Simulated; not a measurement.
# Ta2O5: one candidate of a structure search, part 2 of 4

Where does this trial cell of Ta2O5 go when cell and atoms are let free?

DFT PBE, scalar-relativistic, plane waves, PAW.

**4. Rough relaxation on the coarse mesh**

input.yaml reads:

```yaml
crystal:
  lattice:
    - [4.35614337, 0.0, 0.0]
    - [-2.17807169, 3.77253082, 0.0]
    - [0.0, 0.0, 5.84483542]
  atoms:
    - { symbol: Ta, position: [0.0, 0.0, 0.69363536] }
    - { symbol: Ta, position: [0.0, 0.0, 0.30636464] }
    - { symbol: O, position: [0.33333333, 0.66666667, 0.09921337] }
    - { symbol: O, position: [0.66666667, 0.33333333, 0.09921337] }
    - { symbol: O, position: [0.66666667, 0.33333333, 0.90078663] }
    - { symbol: O, position: [0.33333333, 0.66666667, 0.90078663] }
    - { symbol: O, position: [0.0, 0.0, 0.0] }
basis:
  ecutwfc: 420
kpoints:
  mp_grid: { grid: [6, 6, 4] }
hamiltonian:
  xc: pbe
scf:
  occupations: { method: gaussian, width: 0.1 }
  lower_state_search: "off"
output:
  forces: true
  stress: true
  eigenvalues: true
relax:
  adjacent_minimum: "off"
  f_tol: 0.04
  max_steps: 70
  cell: { stress_tol: 0.4 }
```

Run with:

```sh
$ dft run input.yaml --threads 1 --pin off --max-ram 2560MiB --backend cpu --events-out ev --progress --plain --runs-dir out
```

The log of the run:

```text
Warning: RAYON_NUM_THREADS=1 ignored (pool sized by the plan → 1); use --threads N
Engine: dft, x86_64-unknown-linux-gnu
Pseudopotentials: kind: paw
Pseudopotential: Ta, paw, valence charge 13, recommended cutoff 420 eV (normal), Ta.paw
Pseudopotential: O, paw, valence charge 6, recommended cutoff 420 eV (normal), O.paw
Functional definition: PBE
  parameter kappa = 0.804
  parameter beta = 0.06672455060314922
  exchange = pbe_x(kappa = kappa, mu = beta*pi^2/3)
  correlation = pbe_c(beta = beta)
Crystal: 7 atoms, lattice volume = 96.052 Å³
Basis set: ecut = 420 eV, 1897 PW (Γ), exchange–correlation on 60×60×80 points (8 copies of the dense FFT grid, shifted against one another)
Bands: 35, of which v1, the nominal top of the filled ones, is band 28 counted from 1 (27 counted from 0)
Symmetry: 24 space group operations
Space group: P6/mmm (ITA 191), of the structure as read, at distance tolerance 4.6e-5 Å
k-points: 21 of 144
Non-local potential: Ta, projectors of the file, l = 0: 3, l = 1: 2, l = 2: 2, l = 3: 1
Non-local potential: O, projectors of the file, l = 0: 2, l = 1: 2, l = 2: 1
PAW form: soft (Blöchl's): semilocal exchange-correlation on the pseudo side does not see the compensation charge
PAW one-centre angular grid: Ta, 590 points (default); XC on 64 Gauss nodes
PAW one-centre angular grid: O, 110 points (default); XC on 64 Gauss nodes
Initial density: superposition of atomic densities (neutral atoms: chi_scale 0, normalization atom), corrected by the library's trained network
Initial wavefunctions: pseudopotential atomic-orbital guess
Functional: x = pbe(κ = 0.804, μ = 0.2195149727645171), c = pbe(β = 0.06672455060314922)
SCF iter   1: F=—  HF=-22685.359539 eV  |F-HF|=—  |Δ(HF+E_count)|=         —  Δρ=3.64e-2  dr2=3.19e0  ethr=1.77e-3  ⟨swp⟩=5.7  Hψ=3019  notcnv=0
preconditioner: auto → Kerker (q_TF=auto, 2.494 Å⁻¹)  [metal: Δε(μ)=0.011 eV  Ē_g=8.976 eV  σ=0.100 eV  W_gap=0.06  n_scr=22 (ndim 8)  ℏωp=22.7 eV  f_vac=0.005  D(μ)=7.56/eV (n_scr^D=96)]
SCF iter   2: F=—  HF=-22685.055568 eV  |F-HF|=—  |Δ(HF+E_count)|=   3.04e-1  Δρ=1.58e-2  dr2=7.83e-1  ethr=1.77e-3  ⟨swp⟩=1.9  Hψ=1147  notcnv=0  defer=17
SCF iter   3: F=—  HF=-22684.955124 eV  |F-HF|=—  |Δ(HF+E_count)|=   1.00e-1  Δρ=5.08e-3  dr2=5.84e-2  ethr=1.40e-3  ⟨swp⟩=2.0  Hψ=1038  notcnv=0  defer=19
SCF iter   4: F=—  HF=-22684.946349 eV  |F-HF|=—  |Δ(HF+E_count)|=   8.77e-3  Δρ=1.19e-3  dr2=2.25e-3  ethr=1.04e-4  ⟨swp⟩=1.1  Hψ=906  notcnv=0  defer=19
SCF iter   5: F=—  HF=-22684.946493 eV  |F-HF|=—  |Δ(HF+E_count)|=   1.44e-4  Δρ=5.37e-4  dr2=2.87e-4  ethr=4.02e-6  ⟨swp⟩=2.0  Hψ=1069  notcnv=0  defer=19
SCF iter   6: F=—  HF=-22684.946476 eV  |F-HF|=—  |Δ(HF+E_count)|=   1.75e-5  Δρ=2.48e-4  dr2=8.64e-5  ethr=5.13e-7  ⟨swp⟩=2.0  Hψ=1074  notcnv=0  defer=19
SCF iter   7: F=—  HF=-22684.945858 eV  |F-HF|=—  |Δ(HF+E_count)|=   6.18e-4  Δρ=6.20e-5  dr2=8.07e-6  ethr=1.54e-7  ⟨swp⟩=2.6  Hψ=1117  notcnv=0  defer=19
SCF iter   8: F=—  HF=-22684.945858 eV  |F-HF|=—  |Δ(HF+E_count)|=   3.75e-7  Δρ=1.98e-5  dr2=5.80e-7  ethr=1.44e-8  ⟨swp⟩=2.1  Hψ=862  notcnv=0  defer=19
SCF iter   9: F=-22684.945858 eV  HF=-22684.945858 eV  |F-HF|=1.16e-8  |Δ(HF+E_count)|=   1.25e-7  Δρ=4.46e-6  dr2=2.22e-8  ethr=1.79e-10  ⟨swp⟩=10.1  Hψ=3162  notcnv=0
SCF 1 converged in 9 iterations: F = -22684.945858 eV  dr2 = 2.22e-8
relax step   1: F+E_penalty+E_count = -22684.94585783 eV  Δ(F+E_penalty+E_count) = +0.000e0 eV  max|allowed force component| = 1.029e1 eV/Å  Δτ_max = 0.0000 Å  P = +16.722 GPa  Ω = 96.052 Å³  (9 SCF iters, dr2 threshold 1.00e-7 eV, accepted)
[... from here on, the SCF cycles and remarks between the steps are left out ...]
relax step   2: F+E_penalty+E_count = -22686.71098900 eV  Δ(F+E_penalty+E_count) = -1.765e0 eV  max|allowed force component| = 4.419e0 eV/Å  Δτ_max = 0.0365 Å  P = +6.296 GPa  Ω = 93.415 Å³  energy of the carried Pulay correction = +1.180e-2 eV  (8 SCF iters, dr2 threshold 7.00e-7 eV, accepted)
relax step   3: F+E_penalty+E_count = -22687.78777366 eV  Δ(F+E_penalty+E_count) = -1.077e0 eV  max|allowed force component| = 2.418e0 eV/Å  Δτ_max = 0.1219 Å  P = -0.292 GPa  Ω = 96.256 Å³  energy of the carried Pulay correction = -8.972e-4 eV  (9 SCF iters, dr2 threshold 7.00e-7 eV, accepted)
relax step   4: F+E_penalty+E_count = -22688.19336530 eV  Δ(F+E_penalty+E_count) = -4.056e-1 eV  max|allowed force component| = 1.978e0 eV/Å  Δτ_max = 0.0580 Å  P = +7.522 GPa  Ω = 88.507 Å³  energy of the carried Pulay correction = +3.466e-2 eV  (7 SCF iters, dr2 threshold 7.00e-7 eV, accepted)
relax step   5: F+E_penalty+E_count = -22688.42870955 eV  Δ(F+E_penalty+E_count) = -2.353e-1 eV  max|allowed force component| = 1.739e0 eV/Å  Δτ_max = 0.0404 Å  P = +5.416 GPa  Ω = 89.224 Å³  energy of the carried Pulay correction = +3.124e-2 eV  (7 SCF iters, dr2 threshold 7.00e-7 eV, accepted)
relax step   6: F+E_penalty+E_count = -22690.26197547 eV  Δ(F+E_penalty+E_count) = -1.833e0 eV  max|allowed force component| = 3.834e0 eV/Å  Δτ_max = 0.1510 Å  P = +5.394 GPa  Ω = 85.899 Å³  energy of the carried Pulay correction = +4.731e-2 eV  (9 SCF iters, dr2 threshold 7.00e-7 eV, accepted)
relax step   7: F+E_penalty+E_count = -22694.44484390 eV  Δ(F+E_penalty+E_count) = -4.183e0 eV  max|allowed force component| = 6.993e0 eV/Å  Δτ_max = 0.2000 Å  P = +23.446 GPa  Ω = 80.123 Å³  energy of the carried Pulay correction = +7.666e-2 eV  (10 SCF iters, dr2 threshold 7.00e-7 eV, accepted)
relax step   8: F+E_penalty+E_count = -22698.70220577 eV  Δ(F+E_penalty+E_count) = -4.257e0 eV  max|allowed force component| = 2.990e0 eV/Å  Δτ_max = 0.1950 Å  P = +25.253 GPa  Ω = 77.740 Å³  energy of the carried Pulay correction = +8.935e-2 eV  (8 SCF iters, dr2 threshold 7.00e-7 eV, accepted)
relax step   9: F+E_penalty+E_count = -22701.45010515 eV  Δ(F+E_penalty+E_count) = -2.748e0 eV  max|allowed force component| = 1.654e0 eV/Å  Δτ_max = 0.1825 Å  P = +12.148 GPa  Ω = 82.050 Å³  energy of the carried Pulay correction = +6.666e-2 eV  (10 SCF iters, dr2 threshold 7.00e-7 eV, accepted)
relax step  10: F+E_penalty+E_count = -22703.07647670 eV  Δ(F+E_penalty+E_count) = -1.626e0 eV  max|allowed force component| = 6.890e-1 eV/Å  Δτ_max = 0.1949 Å  P = +3.597 GPa  Ω = 84.240 Å³  energy of the carried Pulay correction = +5.555e-2 eV  (9 SCF iters, dr2 threshold 7.00e-7 eV, accepted)
relax step  11: F+E_penalty+E_count = -22703.29287779 eV  Δ(F+E_penalty+E_count) = -2.164e-1 eV  max|allowed force component| = 2.956e-1 eV/Å  Δτ_max = 0.1192 Å  P = -2.024 GPa  Ω = 85.041 Å³  energy of the carried Pulay correction = +5.155e-2 eV  (8 SCF iters, dr2 threshold 7.00e-7 eV, accepted)
relax step  12: F+E_penalty+E_count = -22703.31636874 eV  Δ(F+E_penalty+E_count) = -2.349e-2 eV  max|allowed force component| = 8.631e-1 eV/Å  Δτ_max = 0.0386 Å  P = -1.485 GPa  Ω = 84.013 Å³  energy of the carried Pulay correction = +5.668e-2 eV  (9 SCF iters, dr2 threshold 7.00e-7 eV, accepted)
relax step  13: F+E_penalty+E_count = -22703.34759213 eV  Δ(F+E_penalty+E_count) = -3.122e-2 eV  max|allowed force component| = 1.548e-1 eV/Å  Δτ_max = 0.0286 Å  P = +1.116 GPa  Ω = 83.983 Å³  energy of the carried Pulay correction = +5.683e-2 eV  (8 SCF iters, dr2 threshold 7.00e-7 eV, accepted)
relax step  14: F+E_penalty+E_count = -22703.33382147 eV  Δ(F+E_penalty+E_count) = +1.377e-2 eV  max|allowed force component| = 1.650e-1 eV/Å  Δτ_max = 0.0390 Å  P = -0.612 GPa  Ω = 85.373 Å³  energy of the carried Pulay correction = +4.990e-2 eV  (7 SCF iters, dr2 threshold 7.00e-7 eV, rejected (line search))
relax step  15: F+E_penalty+E_count = -22703.34843877 eV  Δ(F+E_penalty+E_count) = -8.466e-4 eV  max|allowed force component| = 7.253e-3 eV/Å  Δτ_max = 0.0111 Å  P = -0.017 GPa  Ω = 84.595 Å³  energy of the carried Pulay correction = +5.377e-2 eV  (10 SCF iters, accepted)
relax step  16: F+E_penalty+E_count = -22703.83806747 eV  Δ(F+E_penalty+E_count) = -4.896e-1 eV  max|allowed force component| = 3.268e-2 eV/Å  Δτ_max = 0.0000 Å  P = +4.839 GPa  Ω = 84.595 Å³  stress off target by 1.39e1 GPa  SCF on the basis re-selected at this cell (its energy is not comparable with the rows above)  (8 SCF iters)
relax step  17: F+E_penalty+E_count = -22703.95104933 eV  Δ(F+E_penalty+E_count) = -1.130e-1 eV  max|allowed force component| = 5.129e-2 eV/Å  Δτ_max = 0.0210 Å  P = +3.493 GPa  Ω = 86.048 Å³  energy of the carried Pulay correction = -6.241e-3 eV  (7 SCF iters, dr2 threshold 7.00e-7 eV, accepted)
relax step  18: F+E_penalty+E_count = -22704.05819713 eV  Δ(F+E_penalty+E_count) = -1.071e-1 eV  max|allowed force component| = 4.482e-1 eV/Å  Δτ_max = 0.0444 Å  P = +2.762 GPa  Ω = 88.527 Å³  energy of the carried Pulay correction = -1.665e-2 eV  (7 SCF iters, dr2 threshold 7.00e-7 eV, accepted)
relax step  19: F+E_penalty+E_count = -22704.11349765 eV  Δ(F+E_penalty+E_count) = -5.530e-2 eV  max|allowed force component| = 1.253e-2 eV/Å  Δτ_max = 0.0417 Å  P = -0.294 GPa  Ω = 91.850 Å³  energy of the carried Pulay correction = -3.016e-2 eV  (8 SCF iters, dr2 threshold 7.00e-7 eV, accepted)
relax step  20: F+E_penalty+E_count = -22704.11563364 eV  Δ(F+E_penalty+E_count) = -2.136e-3 eV  max|allowed force component| = 1.237e-1 eV/Å  Δτ_max = 0.0148 Å  P = +1.303 GPa  Ω = 92.033 Å³  energy of the carried Pulay correction = -3.086e-2 eV  (7 SCF iters, dr2 threshold 7.00e-7 eV, accepted)
relax step  21: F+E_penalty+E_count = -22704.11637358 eV  Δ(F+E_penalty+E_count) = -7.399e-4 eV  max|allowed force component| = 3.273e-2 eV/Å  Δτ_max = 0.0023 Å  P = +0.128 GPa  Ω = 92.545 Å³  energy of the carried Pulay correction = -3.290e-2 eV  (6 SCF iters, dr2 threshold 7.00e-7 eV, accepted)
relax step  22: F+E_penalty+E_count = -22704.20742952 eV  Δ(F+E_penalty+E_count) = -9.106e-2 eV  max|allowed force component| = 3.677e-2 eV/Å  Δτ_max = 0.0000 Å  P = +1.511 GPa  Ω = 92.545 Å³  stress off target by 2.84e0 GPa  SCF on the basis re-selected at this cell (its energy is not comparable with the rows above)  (7 SCF iters)
relax step  23: F+E_penalty+E_count = -22704.23104245 eV  Δ(F+E_penalty+E_count) = -2.361e-2 eV  max|allowed force component| = 3.129e-2 eV/Å  Δτ_max = 0.0365 Å  P = +0.738 GPa  Ω = 95.080 Å³  energy of the carried Pulay correction = -1.137e-2 eV  (8 SCF iters, dr2 threshold 7.00e-7 eV, accepted)
relax step  24: F+E_penalty+E_count = -22704.23124046 eV  Δ(F+E_penalty+E_count) = -1.980e-4 eV  max|allowed force component| = 2.855e-2 eV/Å  Δτ_max = 0.0502 Å  P = +0.151 GPa  Ω = 98.256 Å³  energy of the carried Pulay correction = -2.937e-2 eV  (7 SCF iters, dr2 threshold 7.00e-7 eV, accepted)
relax step  25: F+E_penalty+E_count = -22704.22673470 eV  Δ(F+E_penalty+E_count) = +4.506e-3 eV  max|allowed force component| = 5.503e-2 eV/Å  Δτ_max = 0.0079 Å  P = -0.163 GPa  Ω = 98.948 Å³  energy of the carried Pulay correction = -3.393e-2 eV  (7 SCF iters, dr2 threshold 7.00e-7 eV, accepted)
relax step  26: F+E_penalty+E_count = -22704.22762870 eV  Δ(F+E_penalty+E_count) = -8.940e-4 eV  max|allowed force component| = 5.177e-3 eV/Å  Δτ_max = 0.0046 Å  P = +0.002 GPa  Ω = 98.926 Å³  energy of the carried Pulay correction = -3.377e-2 eV  (6 SCF iters, dr2 threshold 1.89e-7 eV, accepted)
relax step  27: F+E_penalty+E_count = -22704.27559687 eV  Δ(F+E_penalty+E_count) = -4.797e-2 eV  max|allowed force component| = 5.501e-3 eV/Å  Δτ_max = 0.0000 Å  P = +0.271 GPa  Ω = 98.926 Å³  stress off target by 9.23e-1 GPa  SCF on the basis re-selected at this cell (its energy is not comparable with the rows above)  (7 SCF iters)
relax step  28: F+E_penalty+E_count = -22704.27594298 eV  Δ(F+E_penalty+E_count) = -3.461e-4 eV  max|allowed force component| = 2.431e-2 eV/Å  Δτ_max = 0.0305 Å  P = +0.245 GPa  Ω = 100.984 Å³  energy of the carried Pulay correction = -8.375e-3 eV  (8 SCF iters, dr2 threshold 7.00e-7 eV, accepted)
relax step  29: F+E_penalty+E_count = -22704.27128296 eV  Δ(F+E_penalty+E_count) = +4.660e-3 eV  max|allowed force component| = 2.087e-2 eV/Å  Δτ_max = 0.0198 Å  P = -0.069 GPa  Ω = 102.486 Å³  energy of the carried Pulay correction = -1.540e-2 eV  (7 SCF iters, dr2 threshold 7.00e-7 eV, accepted)
relax step  30: F+E_penalty+E_count = -22704.29035154 eV  Δ(F+E_penalty+E_count) = -1.907e-2 eV  max|allowed force component| = 2.048e-2 eV/Å  Δτ_max = 0.0000 Å  P = +0.030 GPa  Ω = 102.486 Å³  stress off target by 3.73e-1 GPa  SCF on the basis re-selected at this cell (its energy is not comparable with the rows above)  (6 SCF iters)
basis re-selected at this cell: Δ(F+E_penalty+E_count) = -1.907e-2 eV, ΔP = +0.098 GPa vs the last step (what re-selecting the basis moved, of the pressure what is left beyond the Pulay correction that the steps carried, after the strain that the cell walked since its last selection, with what the two solves' SCF thresholds leave and, on support functions, any second-order correction that the steps lacked; it is no measure of the basis error at this ecutwfc). This SCF's stress stands 3.73e-1 GPa from its target on what of the cell is left free (relax.cell.stress_tol is 4.00e-1 GPa) and its largest allowed force component is 2.05e-2 eV/Å (relax.f_tol is 4.00e-2 eV/Å): within both
SCF converged after 6 iterations
Free energy (F): -22704.290352 eV
Harris-Foulkes:  -22704.290352 eV  (|F-HF|=2.76e-10)
Internal energy: -22704.290352 eV  (E = F + TS)
E sigma→0 (E₀):  -22704.290352 eV
Fermi energy:    9.087470 eV
--- Per-component energies (eV) ---
  E_band       = -547.342121
  E_kinetic    = 1600.751434
  E_local      = -5421.528542  (includes V_loc(G=0)·N_el)
  E_nonlocal   = 268.010134
  E_hartree    = 2141.906657
  E_xc         = -803.215009
  E_vxc        = -875.369763  (∫ρ·V_xc dr)
  E_paw        = -17582.363835  (= ΣΔE_a)
  E_vpaw       = -403.031864  (= ΣTr[D̂ρ^β])
  E_aug_tail   = 0.012653  (compensation charges beyond the density's cutoff)
  E_ewald      = -2907.863844
  E_smearing   = -0.000000  (= −TS)
  E_closure    = -0.000000  (closes the sum)
  Σ components = -22704.290352   (vs F -22704.290352, Δ=0.00e0)
--- Forces (eV/Å), atoms counted from 1 ---
  atom   1  Ta     0.00000000    -0.00000000     0.02048174
  atom   2  Ta    -0.00000000     0.00000000    -0.02048174
  atom   3  O      0.00000000    -0.00000000     0.00195537
  atom   4  O      0.00000000     0.00000000     0.00195537
  atom   5  O     -0.00000000     0.00000000    -0.00195537
  atom   6  O      0.00000000    -0.00000000    -0.00195537
  atom   7  O      0.00000000     0.00000000     0.00000000
  max |Σ_I F_I| component: 9.25e-18 eV/Å
--- Stress (GPa, compression-positive) ---
       -0.142212      -0.000000       0.000000
       -0.000000      -0.142212      -0.000000
        0.000000      -0.000000       0.373125
  P = ⅓ Tr σ = 0.0296 GPa (0.296 kbar)
--- Band table (eV; the first three rows and the last of 21) ---
  k-point 0: bands = ["-60.9618", "-60.9613", "-27.9388", "-27.8398", "-27.1541", "-27.1541", "-27.1499", "-27.1499", "-11.8929", "-11.7944", "-11.1337", "-7.4282", "-7.4250", "0.8953", "0.8953", "0.9104", "0.9104", "1.1263", "3.1523", "3.5109", "3.5109", "3.5997", "6.9484", "6.9484", "7.1722", "7.1722", "7.2344", "7.2868", "9.9692", "10.3904", "10.3904", "11.8072", "11.8072", "13.2382", "13.6181"]
[... 3 lines left out ...]
--- Relaxed structure (26 steps of the walk, 25 accepted, 4 SCFs on fresh bases) ---
  F+E_penalty+E_count = -22704.29035154 eV   max|allowed force component| = 2.048e-2 eV/Å   (the final SCF, on the basis selected at the relaxed cell)
  cell:  # Å, volume = 102.4856 Å³
    - [3.6470139091384497, 2.4168219217690132e-9, 0.0]
    - [-1.8235069566622537, 3.1584066920606793, 0.0]
    - [0.0, 0.0, 8.897283756876051]
  atoms:
    - { symbol: Ta, position: [-3.12954591587228e-33, -6.717568772349728e-34, 0.7883492145186982] }
    - { symbol: Ta, position: [-6.009599808943127e-33, -1.3843493873254769e-33, 0.21165078548130165] }
    - { symbol: O, position: [0.3333333333333333, 0.6666666666666666, 0.2484183148302284] }
    - { symbol: O, position: [0.6666666666666666, 0.3333333333333333, 0.2484183148302284] }
    - { symbol: O, position: [0.6666666666666666, 0.3333333333333333, 0.7515816851697714] }
    - { symbol: O, position: [0.3333333333333333, 0.6666666666666666, 0.7515816851697714] }
    - { symbol: O, position: [-3.018227730661809e-33, 5.925005971568939e-34, -1.939773524659067e-18] }
```

Wall time 5.8 min (1 thread of Intel Xeon at 2.50GHz (Skylake/Cascade Lake), shared host); peak memory 0.41 GiB.

The steps of the relaxation:

```
step  energy from step 1 (eV/cell)  largest force component (eV/Å)  pressure (GPa)  volume (Å³)
   1                        0.0000                         10.2894           16.72        96.05
   2                       -1.7651                          4.4187            6.30        93.42
   3                       -2.8419                          2.4181           -0.29        96.26
   4                       -3.2475                          1.9778            7.52        88.51
   5                       -3.4829                          1.7393            5.42        89.22
   6                       -5.3161                          3.8335            5.39        85.90
   7                       -9.4990                          6.9927           23.45        80.12
   8                      -13.7563                          2.9905           25.25        77.74
   9                      -16.5042                          1.6539           12.15        82.05
  10                      -18.1306                          0.6890            3.60        84.24
  11                      -18.3470                          0.2956           -2.02        85.04
  12                      -18.3705                          0.8631           -1.49        84.01
  13                      -18.4017                          0.1548            1.12        83.98
  14                      -18.3880                          0.1650           -0.61        85.37
  15                      -18.4026                          0.0073           -0.02        84.59
  16                      -18.8922                          0.0327            4.84        84.59
  17                      -19.0052                          0.0513            3.49        86.05
  18                      -19.1123                          0.4482            2.76        88.53
  19                      -19.1676                          0.0125           -0.29        91.85
  20                      -19.1698                          0.1237            1.30        92.03
  21                      -19.1705                          0.0327            0.13        92.55
  22                      -19.2616                          0.0368            1.51        92.55
  23                      -19.2852                          0.0313            0.74        95.08
  24                      -19.2854                          0.0286            0.15        98.26
  25                      -19.2809                          0.0550           -0.16        98.95
  26                      -19.2818                          0.0052            0.00        98.93
  27                      -19.3297                          0.0055            0.27        98.93
  28                      -19.3301                          0.0243            0.24       100.98
  29                      -19.3254                          0.0209           -0.07       102.49
  30                      -19.3445                          0.0205            0.03       102.49
```

Step 1 is the start. Steps 16, 22, 27, 30 each repeat the geometry before them on a plane-wave basis chosen anew, so the energy can jump there without any move. Step 14 was tried and not accepted. The walk judges its steps with a correction for the finite basis (Pulay term) that this column leaves out, so accepted steps can climb here and lower ones be refused.

|  | before | after | change |
| --- | --- | --- | --- |
| a (Å) | 4.356 | 3.647 | -16.3 % |
| b (Å) | 4.356 | 3.647 | -16.3 % |
| c (Å) | 5.845 | 8.897 | +52.2 % |
| volume (Å³/atom) | 13.72 | 14.64 | +6.7 % |
| shortest distance (Å) | 1.160 | 1.883 | +62.4 % |
| space group (0.01 Å) | P6/mmm | P6/mmm | same |

Forces and stress were held to the start's 24 operations: a distortion of lower symmetry was not tested.

(Part 2 of 4 ends here.)
